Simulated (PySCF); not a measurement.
# C₂H₈BNO: core binding energies at several levels of theory

How much do the core binding energies of C₂H₈BNO (`C=C[B@@H-]([NH3+])O`) depend on the level of theory, and what does each level cost?

Programs: PySCF 2.14.0, with density-fitted response routines of our own. Each step states its level of theory. These are calculated values for one molecule in the gas phase, unless marked as measured. Atoms count from 0, in the outputs and in this text.

**1. The starting structure**

13 atoms, charge 0, multiplicity 1; geometry from: GFN2-xTB. The atoms were then displaced at random by about 0.01 Å, so the start is not that level's minimum.

Bonds of the start (Å): C0–C1 1.35, C1–B2 1.61, B2–N3 1.72, B2–O4 1.41, C0–H5 1.07, C0–H6 1.07, C1–H7 1.11, B2–H8 1.16, N3–H9 1.05, N3–H10 1.01, N3–H11 1.01, O4–H12 0.94.

**2. Relaxing the molecule at PBE0-D3(BJ)/def2-SVP**

Job settings and geometry (Å):

```
{"job": {"xc": "PBE0", "basis": "def2-SVP", "d3": "d3bj", "grid": 1, "shake": 0.01, "kind": "geom"}, "charge": 0, "multiplicity": 1}
C      1.556660    -1.004060    -0.325140
C      1.091000     0.263860    -0.402780
B     -0.416480     0.829240    -0.280520
N     -1.341320    -0.525200     0.244710
O     -0.621180     1.799600     0.726400
H      0.878010    -1.820120    -0.173950
H      2.589730    -1.240870    -0.435070
H      1.865530     1.038820    -0.574620
H     -0.920170     1.139700    -1.278300
H     -2.277610    -0.131620     0.495190
H     -1.466940    -1.200880    -0.495800
H     -0.943160    -0.951930     1.070110
H      0.011750     1.786580     1.419450
```

Started as:

```
$ OMP_NUM_THREADS=1 python probes_run.py task.json out
```

One launch serves the whole session: the jobs run in the order shown.

The program printed:

```text
step   0  E = -235.43374690  max force = 0.035346
step   1  E = -235.43713614  max force = 0.013964
step   2  E = -235.43917813  max force = 0.005708
step   3  E = -235.43973433  max force = 0.009326
step   4  E = -235.44013929  max force = 0.002505
step   5  E = -235.44017921  max force = 0.002159
step   6  E = -235.44023937  max force = 0.000583
step   7  E = -235.44025765  max force = 0.000411
step   8  E = -235.44027583  max force = 0.000301
step   9  E = -235.44029256  max force = 0.000606
step  10  E = -235.44030397  max force = 0.000711
step  11  E = -235.44030794  max force = 0.000408
optimisation converged
```

Wall time 43 s (1 thread of Arm Neoverse V2, shared host); peak memory 0.46 GiB.

Along the way:

| step | energy from step 0 (eV) | largest force component (eV/Å) |
| --- | --- | --- |
| 0 | 0.0000 | 1.8176 |
| 1 | -0.0922 | 0.7181 |
| 2 | -0.1478 | 0.2935 |
| 3 | -0.1629 | 0.4796 |
| 4 | -0.1739 | 0.1288 |
| 5 | -0.1750 | 0.1110 |
| 6 | -0.1767 | 0.0300 |
| 7 | -0.1772 | 0.0211 |
| 8 | -0.1777 | 0.0155 |
| 9 | -0.1781 | 0.0312 |
| 10 | -0.1784 | 0.0366 |
| 11 | -0.1785 | 0.0210 |

Distances of close pairs at the start and the end, largest changes first:

| bond | before (Å) | after (Å) | change (Å) |
| --- | --- | --- | --- |
| B2–H8 | 1.160 | 1.235 | +0.075 |
| B2–N3 | 1.722 | 1.668 | -0.054 |
| C0–H6 | 1.066 | 1.096 | +0.030 |
| C0–H5 | 1.072 | 1.100 | +0.028 |
| N3–H9 | 1.046 | 1.020 | -0.026 |
| O4–H12 | 0.939 | 0.960 | +0.021 |
| B2–O4 | 1.413 | 1.435 | +0.021 |
| C1–B2 | 1.615 | 1.600 | -0.015 |

The next job starts from the end point, and lists it.

| at the end point | value |
| --- | --- |
| point group (found at 0.08 Å tolerance) | C1 |
| rotational constants (GHz, main isotopes) | 6.965, 3.718, 2.725 |
| dipole moment (D) | 4.49 |

**3. Core holes by ΔSCF: SCAN, X2C**

Job settings and geometry (Å):

```
{"job": {"kind": "xps"}, "charge": 0, "multiplicity": 1}
C      1.348168    -1.251594    -0.143694
C      1.115456     0.043870    -0.391380
B     -0.258694     0.855568    -0.283725
N     -1.445277    -0.232353     0.153500
O     -0.299861     1.876111     0.723576
H      0.554363    -1.949293     0.160728
H      2.339075    -1.710296    -0.236752
H      1.990171     0.637274    -0.699607
H     -0.671637     1.256879    -1.376109
H     -2.285388     0.309390     0.356704
H     -1.651233    -0.898311    -0.591375
H     -1.189062    -0.749606     0.997079
H      0.453247     1.798474     1.313836
```

Level: delta-SCF UKS SCAN, pcX-2 on the ionised atom, pcseg-1 elsewhere, spin-free X2C.

The program printed:

```text
ground state, core basis on atom 0 (C), 141 functions
  cycle   1  E = -235.71130670  |g| = 8.00e-01
  cycle   2  E = -235.36666570  |g| = 1.48e+00
  cycle   3  E = -235.84818861  |g| = 2.25e-01
  cycle   4  E = -235.85923492  |g| = 7.17e-02
  cycle   5  E = -235.86032260  |g| = 2.54e-02
  cycle   6  E = -235.86045455  |g| = 1.27e-02
  cycle   7  E = -235.86049760  |g| = 2.35e-03
  cycle   8  E = -235.86049896  |g| = 8.76e-04
  cycle   9  E = -235.86049952  |g| = 2.54e-04
  E(ground) = -235.87175835 Eh
hole in C 1s of atom 0
  cycle   1  E = -224.63234733  |g| = 1.50e+00
  cycle   2  E = -222.80922188  |g| = 2.18e+00
  cycle   3  E = -224.88881626  |g| = 8.35e-01
  cycle   4  E = -225.15747352  |g| = 3.46e-01
  cycle   5  E = -225.19950016  |g| = 1.49e-01
  cycle   6  E = -225.20919488  |g| = 3.27e-02
  cycle   7  E = -225.20973527  |g| = 9.17e-03
  cycle   8  E = -225.20977761  |g| = 5.42e-03
  cycle   9  E = -225.20979414  |g| = 1.89e-03
  cycle  10  E = -225.20979906  |g| = 7.54e-04
  cycle  11  E = -225.20980002  |g| = 3.36e-04
  E(ion) = -225.22047469 Eh   <S^2> = 0.7822   hole on atom = 1.000   binding energy = 289.836 eV
ground state, core basis on atom 1 (C), 141 functions
  cycle   1  E = -235.85953837  |g| = 6.29e-02
  cycle   2  E = -235.85861641  |g| = 6.58e-02
  cycle   3  E = -235.85940846  |g| = 3.72e-02
  cycle   4  E = -235.85979254  |g| = 3.45e-03
  cycle   5  E = -235.85979592  |g| = 4.21e-04
  E(ground) = -235.87139156 Eh
hole in C 1s of atom 1
  cycle   1  E = -224.64879274  |g| = 1.51e+00
  cycle   2  E = -222.59871622  |g| = 2.30e+00
  cycle   3  E = -224.81953956  |g| = 9.24e-01
  cycle   4  E = -225.16079267  |g| = 3.75e-01
  cycle   5  E = -225.20894594  |g| = 1.72e-01
  cycle   6  E = -225.22137718  |g| = 6.02e-02
  cycle   7  E = -225.22352080  |g| = 1.47e-02
  cycle   8  E = -225.22372291  |g| = 9.14e-03
  cycle   9  E = -225.22384071  |g| = 6.08e-03
  cycle  10  E = -225.22394706  |g| = 4.93e-03
  cycle  11  E = -225.22402476  |g| = 3.10e-03
  cycle  12  E = -225.22405697  |g| = 1.31e-03
  cycle  13  E = -225.22406049  |g| = 4.73e-04
  E(ion) = -225.23457221 Eh   <S^2> = 0.8405   hole on atom = 1.000   binding energy = 289.443 eV
ground state, core basis on atom 2 (B), 141 functions
  cycle   1  E = -235.85340532  |g| = 5.32e-02
  cycle   2  E = -235.85299067  |g| = 5.03e-02
  cycle   3  E = -235.85343451  |g| = 2.86e-02
  cycle   4  E = -235.85364391  |g| = 8.37e-03
  cycle   5  E = -235.85366121  |g| = 1.57e-03
  cycle   6  E = -235.85366032  |g| = 3.23e-04
  E(ground) = -235.86756899 Eh
hole in B 1s of atom 2
  cycle   1  E = -228.27566758  |g| = 1.18e+00
  cycle   2  E = -227.65756279  |g| = 1.54e+00
  cycle   3  E = -228.60449390  |g| = 3.88e-01
  cycle   4  E = -228.64027968  |g| = 2.78e-01
  cycle   5  E = -228.67862179  |g| = 5.25e-02
  cycle   6  E = -228.67980285  |g| = 2.31e-02
  cycle   7  E = -228.68002798  |g| = 9.15e-03
  cycle   8  E = -228.68005643  |g| = 6.08e-03
  cycle   9  E = -228.68008095  |g| = 1.93e-03
  cycle  10  E = -228.68008871  |g| = 1.65e-03
  cycle  11  E = -228.68009586  |g| = 1.30e-03
  cycle  12  E = -228.68010702  |g| = 1.13e-03
  cycle  13  E = -228.68012500  |g| = 8.09e-04
  cycle  14  E = -228.68013538  |g| = 5.38e-04
  cycle  15  E = -228.68013583  |g| = 2.71e-04
  E(ion) = -228.69453340 Eh   <S^2> = 0.7748   hole on atom = 1.000   binding energy = 195.188 eV
ground state, core basis on atom 3 (N), 141 functions
  cycle   1  E = -235.87125389  |g| = 7.26e-02
  cycle   2  E = -235.87123017  |g| = 1.71e-02
  cycle   3  E = -235.87117330  |g| = 2.42e-02
  cycle   4  E = -235.87128883  |g| = 2.66e-03
  cycle   5  E = -235.87129148  |g| = 5.07e-04
  cycle   6  E = -235.87129093  |g| = 1.30e-04
  E(ground) = -235.88093613 Eh
hole in N 1s of atom 3
  cycle   1  E = -220.20996100  |g| = 1.85e+00
  cycle   2  E = -217.20858360  |g| = 2.83e+00
  cycle   3  E = -220.64211277  |g| = 6.74e-01
  cycle   4  E = -220.81311820  |g| = 4.18e-01
  cycle   5  E = -220.87595300  |g| = 1.64e-01
  cycle   6  E = -220.88561294  |g| = 5.50e-02
  cycle   7  E = -220.88705815  |g| = 1.16e-02
  cycle   8  E = -220.88709008  |g| = 9.33e-03
  cycle   9  E = -220.88713879  |g| = 1.85e-03
  cycle  10  E = -220.88714142  |g| = 6.59e-04
  cycle  11  E = -220.88714139  |g| = 2.18e-04
  E(ion) = -220.89671795 Eh   <S^2> = 0.7644   hole on atom = 1.000   binding energy = 407.741 eV
ground state, core basis on atom 4 (O), 141 functions
  cycle   1  E = -235.88801980  |g| = 9.48e-02
  cycle   2  E = -235.88766861  |g| = 5.46e-02
  cycle   3  E = -235.88759924  |g| = 5.83e-02
  cycle   4  E = -235.88817530  |g| = 2.47e-03
  cycle   5  E = -235.88817774  |g| = 1.38e-03
  cycle   6  E = -235.88817813  |g| = 2.07e-04
  E(ground) = -235.89728247 Eh
hole in O 1s of atom 4
  cycle   1  E = -215.33053719  |g| = 2.22e+00
  cycle   2  E = -214.44299183  |g| = 2.34e+00
  cycle   3  E = -215.98605162  |g| = 5.69e-01
  cycle   4  E = -216.05948638  |g| = 3.62e-01
  cycle   5  E = -216.12753052  |g| = 1.50e-01
  cycle   6  E = -216.13923426  |g| = 5.28e-02
  cycle   7  E = -216.14067909  |g| = 6.32e-03
  cycle   8  E = -216.14070066  |g| = 2.58e-03
  cycle   9  E = -216.14070565  |g| = 1.09e-03
  cycle  10  E = -216.14070630  |g| = 6.07e-04
  cycle  11  E = -216.14070825  |g| = 5.54e-04
  cycle  12  E = -216.14070921  |g| = 5.08e-04
  cycle  13  E = -216.14071039  |g| = 4.74e-04
  E(ion) = -216.15189134 Eh   <S^2> = 0.7619   hole on atom = 1.000   binding energy = 537.299 eV
```

Wall time 34 s (1 thread of Arm Neoverse V2, shared host); peak memory 0.52 GiB.

The holes in one table. −ε is the ground-state orbital energy:

| hole | stands for | environment | ΔSCF (eV) | −ε (eV) | ⟨S²⟩ |
| --- | --- | --- | --- | --- | --- |
| C1s on C0 | C0 | terminal =CH2 carbon | 289.84 | 273.2 | 0.782 |
| C1s on C1 | C1 | alkene CH | 289.44 | 272.7 | 0.841 |
| B1s on B2 | B2 | boron bonded to C, N, O, H | 195.19 | 179.3 | 0.775 |
| N1s on N3 | N3 | donor nitrogen of a Lewis adduct | 407.74 | 388.0 | 0.764 |
| O1s on O4 | O4 | oxygen bonded to B, H | 537.30 | 515.4 | 0.762 |

**4. X-ray photoelectron lines: B3LYP, X2C**

The job, as its differences from that of step 3:

```diff
@@ -1,2 +1,2 @@
-{"job": {"kind": "xps"}, "charge": 0, "multiplicity": 1}
+{"job": {"kind": "xps", "xc": "B3LYP"}, "charge": 0, "multiplicity": 1}
 C      1.348168    -1.251594    -0.143694
```

Level: delta-SCF UKS B3LYP, pcX-2 on the ionised atom, pcseg-1 elsewhere, spin-free X2C.

The program printed:

```text
ground state, core basis on atom 0 (C), 141 functions
  cycle   1  E = -235.85231396  |g| = 7.76e-01
  cycle   2  E = -235.63126887  |g| = 1.30e+00
  cycle   3  E = -235.98293239  |g| = 1.50e-01
  cycle   4  E = -235.98744648  |g| = 5.67e-02
  cycle   5  E = -235.98820513  |g| = 1.22e-02
  cycle   6  E = -235.98823653  |g| = 5.54e-03
  cycle   7  E = -235.98824428  |g| = 1.33e-03
  cycle   8  E = -235.98824474  |g| = 3.81e-04
  E(ground) = -235.98845176 Eh
hole in C 1s of atom 0
  cycle   1  E = -224.76215650  |g| = 1.51e+00
  cycle   2  E = -223.71738582  |g| = 1.97e+00
  cycle   3  E = -225.21330579  |g| = 5.05e-01
  cycle   4  E = -225.28508054  |g| = 3.43e-01
  cycle   5  E = -225.32836327  |g| = 7.96e-02
  cycle   6  E = -225.33097218  |g| = 1.82e-02
  cycle   7  E = -225.33113227  |g| = 5.33e-03
  cycle   8  E = -225.33115217  |g| = 2.68e-03
  cycle   9  E = -225.33116008  |g| = 9.73e-04
  cycle  10  E = -225.33116321  |g| = 3.59e-04
  E(ion) = -225.33142757 Eh   <S^2> = 0.7675   hole on atom = 1.000   binding energy = 289.992 eV
ground state, core basis on atom 1 (C), 141 functions
  cycle   1  E = -235.98761338  |g| = 4.25e-02
  cycle   2  E = -235.98753960  |g| = 2.22e-02
  cycle   3  E = -235.98753151  |g| = 2.28e-02
  cycle   4  E = -235.98766145  |g| = 2.85e-03
  cycle   5  E = -235.98766370  |g| = 1.97e-04
  E(ground) = -235.98796273 Eh
hole in C 1s of atom 1
  cycle   1  E = -224.78103208  |g| = 1.51e+00
  cycle   2  E = -224.10118497  |g| = 1.84e+00
  cycle   3  E = -225.26928066  |g| = 4.15e-01
  cycle   4  E = -225.32081472  |g| = 2.25e-01
  cycle   5  E = -225.34532637  |g| = 3.04e-02
  cycle   6  E = -225.34581908  |g| = 7.55e-03
  cycle   7  E = -225.34587562  |g| = 5.37e-03
  cycle   8  E = -225.34591747  |g| = 2.72e-03
  cycle   9  E = -225.34594350  |g| = 1.65e-03
  cycle  10  E = -225.34595005  |g| = 8.65e-04
  cycle  11  E = -225.34595123  |g| = 2.69e-04
  E(ion) = -225.34624350 Eh   <S^2> = 0.7798   hole on atom = 1.000   binding energy = 289.576 eV
ground state, core basis on atom 2 (B), 141 functions
  cycle   1  E = -235.98464935  |g| = 3.39e-02
  cycle   2  E = -235.98466136  |g| = 1.38e-02
  cycle   3  E = -235.98468108  |g| = 1.06e-02
  cycle   4  E = -235.98470332  |g| = 2.96e-03
  cycle   5  E = -235.98470556  |g| = 3.02e-04
  E(ground) = -235.98490816 Eh
hole in B 1s of atom 2
  cycle   1  E = -228.38851036  |g| = 1.18e+00
  cycle   2  E = -227.99327752  |g| = 1.39e+00
  cycle   3  E = -228.75152643  |g| = 3.22e-01
  cycle   4  E = -228.78084848  |g| = 2.05e-01
  cycle   5  E = -228.79995288  |g| = 3.23e-02
  cycle   6  E = -228.80037426  |g| = 1.45e-02
  cycle   7  E = -228.80047447  |g| = 3.04e-03
  cycle   8  E = -228.80047875  |g| = 1.36e-03
  cycle   9  E = -228.80048041  |g| = 5.41e-04
  cycle  10  E = -228.80048084  |g| = 3.40e-04
  E(ion) = -228.80070156 Eh   <S^2> = 0.7584   hole on atom = 1.000   binding energy = 195.492 eV
ground state, core basis on atom 3 (N), 141 functions
  cycle   1  E = -235.99752273  |g| = 5.37e-02
  cycle   2  E = -235.99747066  |g| = 2.45e-02
  cycle   3  E = -235.99749913  |g| = 2.16e-02
  cycle   4  E = -235.99759167  |g| = 2.35e-03
  cycle   5  E = -235.99759298  |g| = 3.93e-04
  E(ground) = -235.99779374 Eh
hole in N 1s of atom 3
  cycle   1  E = -220.34606259  |g| = 1.86e+00
  cycle   2  E = -219.42383156  |g| = 2.19e+00
  cycle   3  E = -220.93153344  |g| = 4.29e-01
  cycle   4  E = -220.98953038  |g| = 2.40e-01
  cycle   5  E = -221.01355169  |g| = 7.09e-02
  cycle   6  E = -221.01511096  |g| = 2.62e-02
  cycle   7  E = -221.01542632  |g| = 2.98e-03
  cycle   8  E = -221.01543311  |g| = 1.20e-03
  cycle   9  E = -221.01543337  |g| = 1.13e-03
  cycle  10  E = -221.01543452  |g| = 3.12e-04
  E(ion) = -221.01568431 Eh   <S^2> = 0.7586   hole on atom = 1.000   binding energy = 407.684 eV
ground state, core basis on atom 4 (O), 141 functions
  cycle   1  E = -236.01513178  |g| = 6.61e-02
  cycle   2  E = -236.01503065  |g| = 3.24e-02
  cycle   3  E = -236.01503242  |g| = 3.24e-02
  cycle   4  E = -236.01521337  |g| = 2.34e-03
  cycle   5  E = -236.01521499  |g| = 5.33e-04
  cycle   6  E = -236.01521515  |g| = 1.27e-04
  E(ground) = -236.01564353 Eh
hole in O 1s of atom 4
  cycle   1  E = -215.47340916  |g| = 2.23e+00
  cycle   2  E = -215.07130415  |g| = 2.16e+00
  cycle   3  E = -216.22212478  |g| = 3.75e-01
  cycle   4  E = -216.24858575  |g| = 2.23e-01
  cycle   5  E = -216.27540471  |g| = 6.02e-02
  cycle   6  E = -216.27703236  |g| = 2.19e-02
  cycle   7  E = -216.27728485  |g| = 1.92e-03
  cycle   8  E = -216.27728688  |g| = 8.69e-04
  cycle   9  E = -216.27728723  |g| = 4.45e-04
  E(ion) = -216.27778108 Eh   <S^2> = 0.7567   hole on atom = 1.000   binding energy = 537.095 eV
```

Wall time 31 s (1 thread of Arm Neoverse V2, shared host); peak memory 0.55 GiB.

The holes in one table. −ε is the ground-state orbital energy:

| hole | stands for | environment | ΔSCF (eV) | −ε (eV) | ⟨S²⟩ |
| --- | --- | --- | --- | --- | --- |
| C1s on C0 | C0 | terminal =CH2 carbon | 289.99 | 276.6 | 0.767 |
| C1s on C1 | C1 | alkene CH | 289.58 | 276.0 | 0.780 |
| B1s on B2 | B2 | boron bonded to C, N, O, H | 195.49 | 183.0 | 0.758 |
| N1s on N3 | N3 | donor nitrogen of a Lewis adduct | 407.68 | 391.8 | 0.759 |
| O1s on O4 | O4 | oxygen bonded to B, H | 537.09 | 519.6 | 0.757 |

**5. X-ray photoelectron lines: PBE0, X2C**

The job, as its differences from that of step 4:

```diff
@@ -1,2 +1,2 @@
-{"job": {"kind": "xps", "xc": "B3LYP"}, "charge": 0, "multiplicity": 1}
+{"job": {"kind": "xps", "xc": "PBE0"}, "charge": 0, "multiplicity": 1}
 C      1.348168    -1.251594    -0.143694
```

With the program's defaults for keys left out, this is: delta-SCF UKS PBE0, pcX-2 on the ionised atom, pcseg-1 elsewhere, spin-free X2C.

The program printed:

```text
ground state, core basis on atom 0 (C), 141 functions
  cycle   1  E = -235.57748263  |g| = 7.15e-01
  cycle   2  E = -235.46011943  |g| = 1.06e+00
  cycle   3  E = -235.69094209  |g| = 1.16e-01
  cycle   4  E = -235.69367664  |g| = 4.02e-02
  cycle   5  E = -235.69406391  |g| = 8.87e-03
  cycle   6  E = -235.69408058  |g| = 3.99e-03
  cycle   7  E = -235.69408514  |g| = 9.04e-04
  cycle   8  E = -235.69408579  |g| = 2.31e-04
  E(ground) = -235.69433298 Eh
hole in C 1s of atom 0
  cycle   1  E = -224.48851576  |g| = 1.51e+00
  cycle   2  E = -223.80540545  |g| = 1.77e+00
  cycle   3  E = -224.98726182  |g| = 3.86e-01
  cycle   4  E = -225.03220072  |g| = 2.52e-01
  cycle   5  E = -225.05577165  |g| = 6.20e-02
  cycle   6  E = -225.05737617  |g| = 1.22e-02
  cycle   7  E = -225.05747735  |g| = 4.30e-03
  cycle   8  E = -225.05750524  |g| = 2.69e-03
  cycle   9  E = -225.05751825  |g| = 1.20e-03
  cycle  10  E = -225.05752287  |g| = 3.67e-04
  E(ion) = -225.05781451 Eh   <S^2> = 0.7751   hole on atom = 1.000   binding energy = 289.434 eV
ground state, core basis on atom 1 (C), 141 functions
  cycle   1  E = -235.69378393  |g| = 5.86e-02
  cycle   2  E = -235.69370176  |g| = 2.29e-02
  cycle   3  E = -235.69362305  |g| = 2.86e-02
  cycle   4  E = -235.69383412  |g| = 1.03e-03
  cycle   5  E = -235.69383513  |g| = 1.34e-04
  E(ground) = -235.69417836 Eh
hole in C 1s of atom 1
  cycle   1  E = -224.50631993  |g| = 1.51e+00
  cycle   2  E = -223.96830980  |g| = 1.73e+00
  cycle   3  E = -224.99886559  |g| = 4.01e-01
  cycle   4  E = -225.05188023  |g| = 1.95e-01
  cycle   5  E = -225.07078068  |g| = 2.55e-02
  cycle   6  E = -225.07121175  |g| = 6.65e-03
  cycle   7  E = -225.07132020  |g| = 4.83e-03
  cycle   8  E = -225.07139523  |g| = 3.22e-03
  cycle   9  E = -225.07144578  |g| = 1.50e-03
  cycle  10  E = -225.07145031  |g| = 5.79e-04
  cycle  11  E = -225.07145066  |g| = 2.14e-04
  E(ion) = -225.07178828 Eh   <S^2> = 0.7972   hole on atom = 1.000   binding energy = 289.050 eV
ground state, core basis on atom 2 (B), 141 functions
  cycle   1  E = -235.69025543  |g| = 4.66e-02
  cycle   2  E = -235.69026685  |g| = 1.50e-02
  cycle   3  E = -235.69028032  |g| = 1.28e-02
  cycle   4  E = -235.69031867  |g| = 3.13e-03
  cycle   5  E = -235.69032020  |g| = 2.85e-04
  E(ground) = -235.69064581 Eh
hole in B 1s of atom 2
  cycle   1  E = -228.12238767  |g| = 1.18e+00
  cycle   2  E = -227.84062268  |g| = 1.28e+00
  cycle   3  E = -228.48811680  |g| = 3.06e-01
  cycle   4  E = -228.51799852  |g| = 1.75e-01
  cycle   5  E = -228.53196677  |g| = 2.72e-02
  cycle   6  E = -228.53227513  |g| = 1.17e-02
  cycle   7  E = -228.53234087  |g| = 2.57e-03
  cycle   8  E = -228.53234498  |g| = 1.36e-03
  cycle   9  E = -228.53234683  |g| = 5.82e-04
  cycle  10  E = -228.53234733  |g| = 3.40e-04
  E(ion) = -228.53265195 Eh   <S^2> = 0.7626   hole on atom = 1.000   binding energy = 194.779 eV
ground state, core basis on atom 3 (N), 141 functions
  cycle   1  E = -235.70382236  |g| = 7.25e-02
  cycle   2  E = -235.70380174  |g| = 1.87e-02
  cycle   3  E = -235.70378319  |g| = 2.12e-02
  cycle   4  E = -235.70386930  |g| = 1.29e-03
  cycle   5  E = -235.70386967  |g| = 1.65e-04
  E(ground) = -235.70412065 Eh
hole in N 1s of atom 3
  cycle   1  E = -220.06898641  |g| = 1.86e+00
  cycle   2  E = -219.64437946  |g| = 1.89e+00
  cycle   3  E = -220.69651895  |g| = 3.36e-01
  cycle   4  E = -220.72767046  |g| = 1.71e-01
  cycle   5  E = -220.73868478  |g| = 4.31e-02
  cycle   6  E = -220.73931760  |g| = 1.30e-02
  cycle   7  E = -220.73940626  |g| = 2.26e-03
  cycle   8  E = -220.73941096  |g| = 1.15e-03
  cycle   9  E = -220.73941213  |g| = 9.02e-04
  cycle  10  E = -220.73941226  |g| = 1.69e-04
  E(ion) = -220.73971387 Eh   <S^2> = 0.7605   hole on atom = 1.000   binding energy = 407.202 eV
ground state, core basis on atom 4 (O), 141 functions
  cycle   1  E = -235.72134592  |g| = 9.04e-02
  cycle   2  E = -235.72124831  |g| = 3.46e-02
  cycle   3  E = -235.72122608  |g| = 3.67e-02
  cycle   4  E = -235.72146835  |g| = 2.87e-03
  cycle   5  E = -235.72146968  |g| = 4.66e-04
  E(ground) = -235.72195407 Eh
hole in O 1s of atom 4
  cycle   1  E = -215.19658501  |g| = 2.23e+00
  cycle   2  E = -214.99544467  |g| = 2.01e+00
  cycle   3  E = -215.96838021  |g| = 3.14e-01
  cycle   4  E = -215.98846510  |g| = 1.62e-01
  cycle   5  E = -216.00230272  |g| = 4.12e-02
  cycle   6  E = -216.00306103  |g| = 1.41e-02
  cycle   7  E = -216.00316680  |g| = 1.67e-03
  cycle   8  E = -216.00316878  |g| = 7.77e-04
  cycle   9  E = -216.00316925  |g| = 4.20e-04
  E(ion) = -216.00363743 Eh   <S^2> = 0.7579   hole on atom = 1.000   binding energy = 536.563 eV
```

It took 30 s on 1 thread of Arm Neoverse V2, shared host; peak memory 0.55 GiB.

Binding energies by hole, beside the orbital energy of the ground state; the difference holds orbital relaxation and, for a density functional, its self-interaction error:

| hole | stands for | environment | ΔSCF (eV) | −ε (eV) | ⟨S²⟩ |
| --- | --- | --- | --- | --- | --- |
| C1s on C0 | C0 | terminal =CH2 carbon | 289.43 | 277.9 | 0.775 |
| C1s on C1 | C1 | alkene CH | 289.05 | 277.4 | 0.797 |
| B1s on B2 | B2 | boron bonded to C, N, O, H | 194.78 | 183.8 | 0.763 |
| N1s on N3 | N3 | donor nitrogen of a Lewis adduct | 407.20 | 393.6 | 0.760 |
| O1s on O4 | O4 | oxygen bonded to B, H | 536.56 | 521.7 | 0.758 |

[end of part 1 of 3]
